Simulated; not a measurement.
# BaZrO3 (perovskite): other levels of theory at one geometry

One table from this session's results is given with a row withheld; the runs are named, their logs left out.

Program: an electronic-structure code. Level of theory: DFT at several levels, plane waves, PAW. These are calculated values, not measurements.

1 further run of the same task is left out (it didn't finish). Runs told in other sessions of the task aren't counted.

## The starting structure

Symmetry: Pm-3m, No. 221, cubic system. Conventional cell: a = 4.228 Å, b = 4.228 Å, c = 4.228 Å, α = 90.00°, β = 90.00°, γ = 90.00°. Ba (site symmetry m-3m) has 12 O at 2.99 Å in its first shell of neighbours. Zr (site symmetry m-3m) is surrounded by 6 O at 2.11 Å. O (site symmetry 4/mmm) has 2 Zr at 2.11 Å and 4 Ba at 2.99 Å in its first shell of neighbours.

As a file:

```
CELL_PARAMETERS angstrom
4.22839 0.00000 0.00000
0.00000 4.22839 0.00000
0.00000 0.00000 4.22839
ATOMIC_POSITIONS crystal
Ba 0.00000 0.00000 0.00000
Zr 0.50000 0.50000 0.50000
O 0.00000 0.50000 0.50000
O 0.50000 0.50000 0.00000
O 0.50000 0.00000 0.50000
```

An earlier run at PBE left this cell at 15.120 Å³/atom and -0.12 GPa (8×8×8 mesh), mesh gap 3.18 eV.

Levels to run: PBE+SOC; r²SCAN; PBEsol; LDA; HSE06. Hardware: 4 threads of Arm Neoverse V2, shared host.

The first run:

Input file input.yaml:

```yaml
crystal:
  lattice:
    - [4.2283851526, 0.0, 0.0]
    - [0.0, 4.2283851526, 0.0]
    - [0.0, 0.0, 4.2283851526]
  atoms:
    - { symbol: Ba, position: [0.0, 0.0, 0.0] }
    - { symbol: Zr, position: [0.5, 0.5, 0.5] }
    - { symbol: O, position: [0.0, 0.5, 0.5] }
    - { symbol: O, position: [0.5, 0.5, 0.0] }
    - { symbol: O, position: [0.5, 0.0, 0.5] }
basis:
  ecutwfc: 420
  ecutrho_ratio: 4
kpoints:
  mp_grid: { grid: [8, 8, 8] }
hamiltonian:
  xc: pbe
scf:
  occupations: { method: gaussian, width: 0.05 }
output:
  forces: true
  stress: true
  eigenvalues: true
  populations: true
  dos: { projected: true, de: 0.02 }
  write_density: true
  write_potential: true
  elf: true
  volumetric_format: npy
magnetization:
  noncollinear: true
  spin_orbit: true
```

The run is started by

```bash
$ dft run input.yaml --threads 4 --pin off --max-ram 7168MiB --backend cpu --events-out ev --progress --plain --runs-dir out
```

Among the steps run: PBE+SOC; r²SCAN; PBEsol; LDA; HSE06.

One table of the session follows, with a row left open; its other results are not shown here.

| level | gap on the mesh (eV) | pressure (GPa) |
| --- | --- | --- |
| PBE | 3.18 | -0.1 |
| LDA | 3.07 | -9.0 |
| PBEsol | 3.10 | -5.2 |
| PBE+SOC | 3.15 | -0.1 |
| r²SCAN | 3.69 | -2.6 |
| HSE06 | ? | ? |

Q: Estimate the row for HSE06 from the others.

As computed: gap on the mesh (eV): 4.64; pressure (GPa): -4.0. In the column «gap on the mesh (eV)» it is the highest.

The pressure runs from -9.0 GPa (LDA) to -0.1 GPa (PBE); a negative pressure means that level wants a smaller cell, a positive one a larger cell. The gap is widest with HSE06 (4.64 eV) and narrowest with LDA (3.07 eV). Total energies of different levels have different zeros and can't be compared.

To keep in mind: Warnings in the runs' records: stress exchange threshold loose, stress scf threshold loose.

Wall-clock times with 5 atoms in the input: LDA single point, 1.3 s; PBEsol single point, 1.4 s; r2SCAN single point, 3 s; PBE single point with spin-orbit coupling, 10 s; PBE single point, 11 s; HSE06 single point, 13 s. They ran on 4 threads of Arm Neoverse V2. This isn't a like-for-like benchmark. The machines were shared, so the times are rough. The program was a development build.
